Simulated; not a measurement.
# Cd2I3: from a guess to a relaxed structure, part 3 of 3

The task: take a trial cell of Cd2I3 to zero force and stress.

DFT PBE, scalar-relativistic, plane waves, PAW. Earlier steps stand in the parts before.

**4. Relaxation on the finer mesh**

The end of the coarse run is made exact in the group found at a tolerance of 0.06 Å and reduced to its primitive cell.

input.yaml

```yaml
crystal:
  lattice:
    - [3.6878296645, 2.1291694495, 3.987474857]
    - [-3.6878296645, 2.1291694495, 3.987474857]
    - [0.0, -4.258338899, 3.987474857]
  atoms:
    - { symbol: Cd, position: [0.3302137914, 0.3302137914, 0.3302137914] }
    - { symbol: Cd, position: [0.6697862086, 0.6697862086, 0.6697862086] }
    - { symbol: I, position: [0.5, 0.1706254793, 0.8293745207] }
    - { symbol: I, position: [0.8293745207, 0.5, 0.1706254793] }
    - { symbol: I, position: [0.1706254793, 0.8293745207, 0.5] }
basis:
  ecutwfc: 420
kpoints:
  mp_grid: { grid: [6, 6, 6] }
hamiltonian:
  xc: pbe
scf:
  occupations: { method: gaussian, width: 0.1 }
output:
  forces: true
  stress: true
  eigenvalues: true
relax:
  adjacent_minimum: "off"
  f_tol: 0.01
  max_steps: 80
  cell: { stress_tol: 0.05 }
```

Launch:

```sh
> dft run input.yaml --threads 1 --pin off --max-ram 2560MiB --backend cpu --events-out ev --progress --plain --runs-dir out
```

What it wrote:

```text
Warning: RAYON_NUM_THREADS=1 ignored (pool sized by the plan → 1); use --threads N
Engine: dft, x86_64-unknown-linux-gnu
Pseudopotentials: kind: paw
Pseudopotential: Cd, paw, valence charge 20, recommended cutoff 420 eV (normal), Cd.paw
Pseudopotential: I, paw, valence charge 17, recommended cutoff 420 eV (normal), I.paw
Functional definition: PBE
  parameter kappa = 0.804
  parameter beta = 0.06672455060314922
  exchange = pbe_x(kappa = kappa, mu = beta*pi^2/3)
  correlation = pbe_c(beta = beta)
Crystal: 5 atoms, lattice volume = 187.858 Å³
Basis set: ecut = 420 eV, 3697 PW (Γ), exchange–correlation on 80×80×80 points (8 copies of the dense FFT grid, shifted against one another)
Bands: 55, of which v1, the nominal top of the filled ones, is band 46 counted from 1 (45 counted from 0)
Symmetry: 6 space group operations
Space group: R32 (ITA 155), of the structure as read, at distance tolerance 5.7e-5 Å
k-points: 32 of 216 (time reversal used)
Non-local potential: Cd, projectors of the file, l = 0: 3, l = 1: 2, l = 2: 2, l = 3: 1
Non-local potential: I, projectors of the file, l = 0: 2, l = 1: 2, l = 2: 2, l = 3: 2
PAW form: soft (Blöchl's): semilocal exchange-correlation on the pseudo side does not see the compensation charge
PAW one-centre angular grid: Cd, 590 points (default); XC on 64 Gauss nodes
PAW one-centre angular grid: I, 590 points (default); XC on 64 Gauss nodes
Initial density: superposition of atomic densities (neutral atoms: chi_scale 0, normalization atom), corrected by the library's trained network
Initial wavefunctions: pseudopotential atomic-orbital guess
Functional: x = pbe(κ = 0.804, μ = 0.2195149727645171), c = pbe(β = 0.06672455060314922)
SCF iter   1: F=—  HF=-39049.218362 eV  |F-HF|=—  |Δ(HF+E_count)|=         —  Δρ=2.58e-3  dr2=2.65e-2  ethr=1.77e-3  ⟨swp⟩=8.1  Hψ=7286  notcnv=0  defer=29
preconditioner: auto → LDOS  [metal: Δε(μ)=0.075 eV  Ē_g=11.108 eV  σ=0.100 eV  W_gap=0.40  n_scr=50 (ndim 8)  ℏωp=18.2 eV  f_vac=0.163  D(μ)=2.05/eV (n_scr^D=6)  β→1.0]
SCF iter   2: F=—  HF=-39049.211772 eV  |F-HF|=—  |Δ(HF+E_count)|=   6.59e-3  Δρ=1.41e-3  dr2=5.29e-3  ethr=2.91e-5  ⟨swp⟩=2.0  Hψ=2920  notcnv=0  defer=84
SCF iter   3: F=—  HF=-39049.211042 eV  |F-HF|=—  |Δ(HF+E_count)|=   7.30e-4  Δρ=9.65e-4  dr2=2.50e-3  ethr=5.81e-6  ⟨swp⟩=2.0  Hψ=2864  notcnv=0  defer=84
SCF iter   4: F=—  HF=-39049.210216 eV  |F-HF|=—  |Δ(HF+E_count)|=   8.27e-4  Δρ=1.97e-4  dr2=1.17e-4  ethr=2.74e-6  ⟨swp⟩=2.0  Hψ=2862  notcnv=0  defer=84
SCF iter   5: F=—  HF=-39049.210183 eV  |F-HF|=—  |Δ(HF+E_count)|=   3.29e-5  Δρ=5.32e-5  dr2=6.70e-6  ethr=1.28e-7  ⟨swp⟩=2.9  Hψ=3275  notcnv=0  defer=84
SCF iter   6: F=—  HF=-39049.210226 eV  |F-HF|=—  |Δ(HF+E_count)|=   4.36e-5  Δρ=1.92e-5  dr2=4.70e-7  ethr=7.36e-9  ⟨swp⟩=2.0  Hψ=2319  notcnv=0  defer=84
SCF iter   7: F=-39049.210226 eV  HF=-39049.210226 eV  |F-HF|=5.56e-8  |Δ(HF+E_count)|=   2.41e-7  Δρ=5.94e-6  dr2=7.08e-8  ethr=1.10e-10  ⟨swp⟩=12.6  Hψ=8468  notcnv=0
SCF 1 converged in 7 iterations: F = -39049.210226 eV  dr2 = 7.08e-8
relax step   1: F+E_penalty+E_count = -39049.21022642 eV  Δ(F+E_penalty+E_count) = +0.000e0 eV  max|allowed force component| = 3.554e-2 eV/Å  Δτ_max = 0.0000 Å  P = +0.088 GPa  Ω = 187.858 Å³  (7 SCF iters, dr2 threshold 1.00e-7 eV, accepted)
Crystal: 5 atoms, lattice volume = 188.692 Å³
Basis set: ecut = 420 eV, 3703 PW (Γ), exchange–correlation on 80×80×80 points (8 copies of the dense FFT grid, shifted against one another)
Initial density: handed on by an earlier stage of this run
Initial wavefunctions: those handed on with the density
iter 1 solved again at ethr=1.80e-5 eV; its pass at ethr=3.10e-3 eV (dr2=1.64e-2 eV) is discarded
SCF iter   1: F=—  HF=-39049.216344 eV  |F-HF|=—  |Δ(HF+E_count)|=         —  Δρ=2.47e-3  dr2=1.64e-2  ethr=1.80e-5  ⟨swp⟩=2.0  Hψ=8004  notcnv=0
preconditioner: auto → LDOS  [metal: Δε(μ)=0.083 eV  Ē_g=11.075 eV  σ=0.100 eV  W_gap=0.44  n_scr=50 (ndim 8)  ℏωp=18.1 eV  f_vac=0.164  D(μ)=1.95/eV (n_scr^D=6)  β→1.0]
SCF iter   2: F=—  HF=-39049.219819 eV  |F-HF|=—  |Δ(HF+E_count)|=   3.47e-3  Δρ=2.89e-3  dr2=2.77e-2  ethr=1.80e-5  ⟨swp⟩=3.0  Hψ=3521  notcnv=0
SCF iter   3: F=—  HF=-39049.211744 eV  |F-HF|=—  |Δ(HF+E_count)|=   8.07e-3  Δρ=6.68e-4  dr2=1.35e-3  ethr=1.80e-5  ⟨swp⟩=2.0  Hψ=2964  notcnv=0
SCF iter   4: F=—  HF=-39049.211357 eV  |F-HF|=—  |Δ(HF+E_count)|=   3.87e-4  Δρ=8.60e-5  dr2=1.18e-5  ethr=1.48e-6  ⟨swp⟩=3.0  Hψ=3148  notcnv=0
SCF iter   5: F=—  HF=-39049.211434 eV  |F-HF|=—  |Δ(HF+E_count)|=   7.70e-5  Δρ=1.76e-5  dr2=3.46e-7  ethr=1.29e-8  ⟨swp⟩=2.0  Hψ=2978  notcnv=0
SCF iter   6: F=-39049.211434 eV  HF=-39049.211434 eV  |F-HF|=1.72e-8  |Δ(HF+E_count)|=   1.65e-7  Δρ=5.96e-6  dr2=5.38e-8  ethr=3.40e-10  ⟨swp⟩=7.8  Hψ=7685  notcnv=0
SCF 2 converged in 6 iterations: F = -39049.211434 eV  dr2 = 5.38e-8
relax step   2: F+E_penalty+E_count = -39049.21143437 eV  Δ(F+E_penalty+E_count) = -1.208e-3 eV  max|allowed force component| = 4.803e-2 eV/Å  Δτ_max = 0.0300 Å  P = +0.037 GPa  Ω = 188.692 Å³  energy of the carried Pulay correction = -1.368e-4 eV  (6 SCF iters, dr2 threshold 3.10e-7 eV, accepted)
Crystal: 5 atoms, lattice volume = 188.520 Å³
iter 1 solved again at ethr=2.33e-6 eV; its pass at ethr=3.10e-3 eV (dr2=2.12e-3 eV) is discarded
SCF iter   1: F=—  HF=-39049.213207 eV  |F-HF|=—  |Δ(HF+E_count)|=         —  Δρ=9.99e-4  dr2=2.66e-3  ethr=2.33e-6  ⟨swp⟩=3.5  Hψ=8475  notcnv=0
preconditioner: auto → LDOS  [metal: Δε(μ)=0.080 eV  Ē_g=11.080 eV  σ=0.100 eV  W_gap=0.42  n_scr=50 (ndim 8)  ℏωp=18.1 eV  f_vac=0.163  D(μ)=1.98/eV (n_scr^D=6)  β→1.0]
SCF iter   2: F=—  HF=-39049.213813 eV  |F-HF|=—  |Δ(HF+E_count)|=   6.06e-4  Δρ=1.19e-3  dr2=4.59e-3  ethr=2.33e-6  ⟨swp⟩=3.0  Hψ=3376  notcnv=0
SCF iter   3: F=—  HF=-39049.212476 eV  |F-HF|=—  |Δ(HF+E_count)|=   1.34e-3  Δρ=2.82e-4  dr2=2.39e-4  ethr=2.33e-6  ⟨swp⟩=2.0  Hψ=2965  notcnv=0
SCF iter   4: F=—  HF=-39049.212407 eV  |F-HF|=—  |Δ(HF+E_count)|=   6.90e-5  Δρ=3.22e-5  dr2=1.52e-6  ethr=2.62e-7  ⟨swp⟩=3.0  Hψ=3216  notcnv=0
SCF iter   5: F=—  HF=-39049.212421 eV  |F-HF|=—  |Δ(HF+E_count)|=   1.43e-5  Δρ=6.29e-6  dr2=4.10e-8  ethr=1.58e-10  ⟨swp⟩=8.8  Hψ=8876  notcnv=0
SCF iter   6: F=-39049.212421 eV  HF=-39049.212421 eV  |F-HF|=4.80e-10  |Δ(HF+E_count)|=   1.91e-8  Δρ=1.93e-6  dr2=4.80e-9  ethr=4.51e-11  ⟨swp⟩=2.0  Hψ=5646  notcnv=0
SCF 3 converged in 6 iterations: F = -39049.212421 eV  dr2 = 4.80e-9
relax step   3: F+E_penalty+E_count = -39049.21242119 eV  Δ(F+E_penalty+E_count) = -9.868e-4 eV  max|allowed force component| = 1.083e-2 eV/Å  Δτ_max = 0.0136 Å  P = +0.021 GPa  Ω = 188.520 Å³  energy of the carried Pulay correction = -1.086e-4 eV  (6 SCF iters, dr2 threshold 1.44e-7 eV, accepted)
Crystal: 5 atoms, lattice volume = 188.591 Å³
iter 1 solved again at ethr=6.12e-8 eV; its pass at ethr=3.10e-3 eV (dr2=5.57e-5 eV) is discarded
SCF iter   1: F=—  HF=-39049.212472 eV  |F-HF|=—  |Δ(HF+E_count)|=         —  Δρ=1.77e-4  dr2=6.50e-5  ethr=6.12e-8  ⟨swp⟩=2.2  Hψ=6210  notcnv=0
preconditioner: auto → LDOS  [metal: Δε(μ)=0.081 eV  Ē_g=11.077 eV  σ=0.100 eV  W_gap=0.43  n_scr=50 (ndim 8)  ℏωp=18.1 eV  f_vac=0.163  D(μ)=1.98/eV (n_scr^D=6)  β→1.0]
SCF iter   2: F=—  HF=-39049.212509 eV  |F-HF|=—  |Δ(HF+E_count)|=   3.70e-5  Δρ=1.67e-4  dr2=8.04e-5  ethr=6.12e-8  ⟨swp⟩=2.0  Hψ=3162  notcnv=0
SCF iter   3: F=—  HF=-39049.212485 eV  |F-HF|=—  |Δ(HF+E_count)|=   2.39e-5  Δρ=1.71e-5  dr2=6.77e-7  ethr=6.12e-8  ⟨swp⟩=2.9  Hψ=3209  notcnv=0
SCF iter   4: F=—  HF=-39049.212458 eV  |F-HF|=—  |Δ(HF+E_count)|=   2.72e-5  Δρ=8.16e-6  dr2=1.40e-7  ethr=7.44e-10  ⟨swp⟩=2.0  Hψ=2965  notcnv=0
SCF iter   5: F=—  HF=-39049.212458 eV  |F-HF|=—  |Δ(HF+E_count)|=   4.50e-8  Δρ=2.44e-6  dr2=1.43e-8  ethr=1.54e-10  ⟨swp⟩=2.0  Hψ=2948  notcnv=0
SCF iter   6: F=-39049.212458 eV  HF=-39049.212458 eV  |F-HF|=1.14e-9  |Δ(HF+E_count)|=   4.03e-9  Δρ=8.28e-7  dr2=1.19e-9  ethr=8.06e-12  ⟨swp⟩=6.0  Hψ=6717  notcnv=0
SCF 4 converged in 6 iterations: F = -39049.212458 eV  dr2 = 1.19e-9
relax step   4: F+E_penalty+E_count = -39049.21245800 eV  Δ(F+E_penalty+E_count) = -3.682e-5 eV  max|allowed force component| = 8.498e-3 eV/Å  Δτ_max = 0.0021 Å  P = +0.011 GPa  Ω = 188.591 Å³  energy of the carried Pulay correction = -1.202e-4 eV  (6 SCF iters, dr2 threshold 7.33e-9 eV, accepted)
Initial wavefunctions: pseudopotential atomic-orbital guess (no wavefunctions were taken with the density)
iter 1 solved again at ethr=3.63e-7 eV; its pass at ethr=3.10e-3 eV (dr2=3.30e-4 eV) is discarded
SCF iter   1: F=—  HF=-39049.208765 eV  |F-HF|=—  |Δ(HF+E_count)|=         —  Δρ=2.02e-4  dr2=1.88e-6  ethr=3.63e-7  ⟨swp⟩=3.0  Hψ=11750  notcnv=0
preconditioner: auto → LDOS  [metal: Δε(μ)=0.081 eV  Ē_g=11.078 eV  σ=0.100 eV  W_gap=0.43  n_scr=50 (ndim 8)  ℏωp=18.1 eV  f_vac=0.163  D(μ)=1.98/eV (n_scr^D=6)  β→1.0]
SCF iter   2: F=—  HF=-39049.212580 eV  |F-HF|=—  |Δ(HF+E_count)|=   3.82e-3  Δρ=8.10e-6  dr2=3.50e-7  ethr=2.07e-9  ⟨swp⟩=2.8  Hψ=2580  notcnv=0
SCF iter   3: F=—  HF=-39049.212580 eV  |F-HF|=—  |Δ(HF+E_count)|=   3.03e-7  Δρ=4.56e-6  dr2=4.79e-8  ethr=3.85e-10  ⟨swp⟩=2.3  Hψ=2876  notcnv=0
SCF iter   4: F=—  HF=-39049.212580 eV  |F-HF|=—  |Δ(HF+E_count)|=   3.35e-7  Δρ=2.73e-6  dr2=2.20e-8  ethr=5.26e-11  ⟨swp⟩=2.0  Hψ=2967  notcnv=0
SCF iter   5: F=—  HF=-39049.212580 eV  |F-HF|=—  |Δ(HF+E_count)|=   1.77e-8  Δρ=7.35e-7  dr2=1.98e-9  ethr=2.41e-11  ⟨swp⟩=2.0  Hψ=2963  notcnv=0
SCF iter   6: F=—  HF=-39049.212580 eV  |F-HF|=—  |Δ(HF+E_count)|=  6.11e-10  Δρ=1.72e-7  dr2=9.42e-11  ethr=2.18e-12  ⟨swp⟩=2.0  Hψ=2964  notcnv=0
SCF iter   7: F=-39049.212580 eV  HF=-39049.212580 eV  |F-HF|=1.46e-11  |Δ(HF+E_count)|=  2.91e-11  Δρ=5.09e-8  dr2=5.17e-12  ethr=1.00e-12  ⟨swp⟩=7.2  Hψ=6906  notcnv=0
SCF 5 converged in 7 iterations: F = -39049.212580 eV  dr2 = 5.17e-12
relax step   5: F+E_penalty+E_count = -39049.21258033 eV  Δ(F+E_penalty+E_count) = -1.223e-4 eV  max|allowed force component| = 8.498e-3 eV/Å  Δτ_max = 0.0000 Å  P = +0.011 GPa  Ω = 188.591 Å³  stress off target by 1.96e-2 GPa  SCF on the basis re-selected at this cell (its energy is not comparable with the rows above)  (7 SCF iters)
basis re-selected at this cell: Δ(F+E_penalty+E_count) = -1.223e-4 eV, ΔP = -0.000 GPa vs the last step (what re-selecting the basis moved, of the pressure what is left beyond the Pulay correction that the steps carried, after the strain that the cell walked since its last selection, with what the two solves' SCF thresholds leave and, on support functions, any second-order correction that the steps lacked; it is no measure of the basis error at this ecutwfc). This SCF's stress stands 1.96e-2 GPa from its target on what of the cell is left free (relax.cell.stress_tol is 5.00e-2 GPa) and its largest allowed force component is 8.50e-3 eV/Å (relax.f_tol is 1.00e-2 eV/Å): within both
SCF converged after 7 iterations
Free energy (F): -39049.212580 eV
Harris-Foulkes:  -39049.212580 eV  (|F-HF|=1.46e-11)
Internal energy: -39049.202695 eV  (E = F + TS)
E sigma→0 (E₀):  -39049.207637 eV
Entropy (-TS):   -0.009886 eV (-1.977 meV/atom)
Fermi energy:    7.110089 eV
--- Per-component energies (eV) ---
  E_band       = -2204.447273
  E_kinetic    = 1574.323800
  E_local      = -14297.671578  (includes V_loc(G=0)·N_el)
  E_nonlocal   = -205.850574
  E_hartree    = 6940.600417
  E_xc         = -735.128618
  E_vxc        = -825.468925  (∫ρ·V_xc dr)
  E_paw        = -22615.683188  (= ΣΔE_a)
  E_vpaw       = -2330.981023  (= ΣTr[D̂ρ^β])
  E_aug_tail   = -0.000053  (compensation charges beyond the density's cutoff)
  E_ewald      = -9709.792901
  E_smearing   = -0.009886  (= −TS)
  E_closure    = 0.000000  (closes the sum)
  Σ components = -39049.212580   (vs F -39049.212580, Δ=0.00e0)
--- Forces (eV/Å), atoms counted from 1 ---
  atom   1  Cd     0.00000000    -0.00000000    -0.00849818
  atom   2  Cd     0.00000000    -0.00000000     0.00849818
  atom   3  I      0.00292846    -0.00507224     0.00000000
  atom   4  I      0.00292846     0.00507224    -0.00000000
  atom   5  I     -0.00585692    -0.00000000     0.00000000
  max |Σ_I F_I| component: 9.19e-17 eV/Å
--- Stress (GPa, compression-positive) ---
        0.006651      -0.000000       0.000000
       -0.000000       0.006651      -0.000000
        0.000000      -0.000000       0.019620
  P = ⅓ Tr σ = 0.0110 GPa (0.110 kbar)
--- Band table (eV; the first three rows and the last of 32) ---
  k-point 0: bands = ["-95.7692", "-95.7692", "-56.8433", "-56.8433", "-56.8432", "-56.8432", "-56.8211", "-56.8210", "-38.3198", "-38.3193", "-38.3193", "-38.3148", "-38.3147", "-38.3147", "-38.2481", "-38.2472", "-38.2472", "-38.2075", "-38.2075", "-38.2074", "-38.1940", "-38.1940", "-38.1940", "-6.3411", "-5.6708", "-5.6708", "-1.7645", "-1.7645", "-1.7237", "-1.7237", "-1.6918", "-1.6753", "-1.6753", "-1.5873", "-1.5208", "-1.5208", "2.9648", "2.9656", "3.4763", "3.4763", "4.0500", "4.0500", "4.7878", "5.2546", "5.2546", "5.6237", "6.8815", "9.7104", "9.7104", "11.4095", "12.1661", "12.5120", "12.5120", "12.9548", "13.5057"]
  k-point 1: bands = ["-95.7692", "-95.7692", "-56.8433", "-56.8433", "-56.8432", "-56.8432", "-56.8211", "-56.8210", "-38.3198", "-38.3194", "-38.3192", "-38.3148", "-38.3147", "-38.3147", "-38.2480", "-38.2474", "-38.2471", "-38.2076", "-38.2075", "-38.2074", "-38.1940", "-38.1940", "-38.1939", "-6.2964", "-5.7325", "-5.6465", "-1.7754", "-1.7552", "-1.7274", "-1.7104", "-1.6967", "-1.6694", "-1.6665", "-1.5903", "-1.5473", "-1.5202", "2.6408", "3.0509", "3.2358", "3.8243", "4.0193", "4.3535", "4.4532", "4.9017", "5.1802", "6.3468", "7.0017", "9.4981", "10.2333", "11.7685", "11.9784", "12.3514", "12.5541", "12.8402", "13.0349"]
  k-point 2: bands = ["-95.7692", "-95.7692", "-56.8433", "-56.8433", "-56.8432", "-56.8432", "-56.8211", "-56.8210", "-38.3198", "-38.3195", "-38.3192", "-38.3148", "-38.3147", "-38.3147", "-38.2479", "-38.2476", "-38.2470", "-38.2076", "-38.2075", "-38.2074", "-38.1941", "-38.1940", "-38.1939", "-6.1766", "-5.8438", "-5.6407", "-1.7716", "-1.7517", "-1.7203", "-1.7077", "-1.6876", "-1.6660", "-1.6562", "-1.5991", "-1.5830", "-1.5399", "2.4635", "2.8787", "3.0820", "3.8776", "4.0452", "4.2258", "4.6903", "4.9235", "4.9941", "6.6942", "7.6563", "9.9257", "10.7383", "11.2550", "11.9283", "12.2345", "12.4160", "12.8842", "13.1271"]
  k-point 31: bands = ["-95.7692", "-95.7692", "-56.8433", "-56.8433", "-56.8432", "-56.8432", "-56.8211", "-56.8210", "-38.3196", "-38.3196", "-38.3193", "-38.3148", "-38.3148", "-38.3147", "-38.2477", "-38.2477", "-38.2472", "-38.2076", "-38.2076", "-38.2074", "-38.1940", "-38.1940", "-38.1939", "-5.9220", "-5.7961", "-5.7961", "-1.7384", "-1.7384", "-1.7213", "-1.7213", "-1.6789", "-1.6757", "-1.6757", "-1.6450", "-1.5710", "-1.5710", "1.1533", "2.0074", "3.3865", "3.3865", "3.7329", "4.8358", "4.8358", "5.5949", "5.5949", "8.5152", "9.2369", "10.3991", "11.0460", "11.0460", "11.9494", "12.2542", "12.2542", "13.7382", "14.2321"]
--- Relaxed structure (4 steps of the walk, 4 accepted, 1 SCFs on fresh bases) ---
  F+E_penalty+E_count = -39049.21258033 eV   max|allowed force component| = 8.498e-3 eV/Å   (the final SCF, on the basis selected at the relaxed cell)
  cell:  # Å, volume = 188.5906 Å³
    - [3.6843329099071274, 2.127150597319077, 4.010621491950006]
    - [-3.6843329099071274, 2.127150597319077, 4.010621491950006]
    - [-2.6210679838994783e-34, -4.254301194638154, 4.010621491950006]
  atoms:
    - { symbol: Cd, position: [0.32886513351697727, 0.32886513351697727, 0.32886513351697727] }
    - { symbol: Cd, position: [0.6711348664830226, 0.6711348664830226, 0.6711348664830226] }
    - { symbol: I, position: [0.4999999999999999, 0.17285291834319144, 0.8271470816568083] }
    - { symbol: I, position: [0.8271470816568083, 0.4999999999999999, 0.17285291834319155] }
    - { symbol: I, position: [0.1728529183431915, 0.8271470816568083, 0.4999999999999999] }
```

Wall time 79 s (1 thread of AMD EPYC 9R14 (Zen 4), shared host); peak memory 0.61 GiB.

Step by step:

```csv
step,E - E(step 1) (eV/cell),largest force component (eV/Å),pressure (GPa),volume (Å³)
1,0.0000,0.0355,0.09,187.86
2,-0.0012,0.0480,0.04,188.69
3,-0.0022,0.0108,0.02,188.52
4,-0.0022,0.0085,0.01,188.59
5,-0.0024,0.0085,0.01,188.59
```

Step 1 is the start. Step 5 repeats the geometry before it on a plane-wave basis chosen anew for that cell, so its energy need not be comparable with the rows above.

Lengths and angles in the start's conventional setting:

|  | before | after | change |
| --- | --- | --- | --- |
| a (Å) | 7.376 | 7.369 | -0.1 % |
| b (Å) | 7.376 | 7.369 | -0.1 % |
| c (Å) | 11.962 | 12.032 | +0.6 % |
| volume (Å³/atom) | 37.57 | 37.72 | +0.4 % |
| shortest distance (Å) | 3.154 | 3.155 | +0.1 % |
| space group (0.01 Å) | R32 | R32 | same |

Forces and stress were held to the start's 6 operations: a distortion of lower symmetry was not tested.

**5. A further run, with the input changed**

input.yaml

```yaml
crystal:
  lattice:
    - [3.6843329099, 2.1271505973, 4.010621492]
    - [-3.6843329099, 2.1271505973, 4.010621492]
    - [0.0, -4.2543011946, 4.010621492]
  atoms:
    - { symbol: Cd, position: [0.3288651335, 0.3288651335, 0.3288651335], spin: 2.0 }
    - { symbol: Cd, position: [0.6711348665, 0.6711348665, 0.6711348665] }
    - { symbol: I, position: [0.5, 0.1728529183, 0.8271470817] }
    - { symbol: I, position: [0.8271470817, 0.5, 0.1728529183] }
    - { symbol: I, position: [0.1728529183, 0.8271470817, 0.5] }
basis:
  ecutwfc: 420
kpoints:
  mp_grid: { grid: [6, 6, 6] }
hamiltonian:
  xc: pbe
scf:
  occupations: { method: gaussian, width: 0.1 }
  max_iter: 80
output:
  forces: true
  eigenvalues: true
  stress: true
```

Launch:

```sh
> dft run input.yaml --threads 1 --pin off --max-ram 2560MiB --backend cpu --events-out ev --progress --plain --runs-dir out
```

What it wrote:

```text
Error: inconsistent input (magnetization.spin_polarized): false but per-atom `spin:`, `per_species`, `initial_magnetization`, `magnetic_field`, or `spin_locking` is set
```

Run time: 0.03 s. Hardware: 1 thread of AMD EPYC 9R14 (Zen 4), shared host; peak memory 0.041 GiB.

**6. Why it ended so**

Nothing was computed: the input was turned down at the start. It says: «inconsistent input (magnetization.spin_polarized): false but per-atom `spin:`, `per_species`, `initial_magnetization`, `magnetic_field`, or `spin_locking` is set»

The atoms carry spins in the input while the run has one spin channel.

Remedy: switch spin polarisation on, or remove the moments.

**7. Results**

The summary covers parts 1 to 3. Changes of volume or cell count from the first structure of part 1.

| quantity | value |
| --- | --- |
| symmetry at the end (tolerance 0.05 Å) | space group R32 (No. 155) |
| conventional cell | a = 7.369 Å, b = 7.369 Å, c = 12.032 Å, α = 90.00°, β = 90.00°, γ = 120.00° |
| volume | 37.72 Å³/atom |
| energy over the elements | -0.32 eV/atom |
| gap on the mesh | none (metal) |

The space group R32 (No. 155) is kept, and the volume per atom grows by 17.2 % from the first guess. It lies below the elements, which doesn't yet make it stable: competing phases were not computed in this session. No finished test with a distortion of lower symmetry is shown, so the end may be a saddle point. The runs treat I without spin-orbit coupling. Spin polarisation is off in the runs that give these values; a magnetic solution could lie lower.
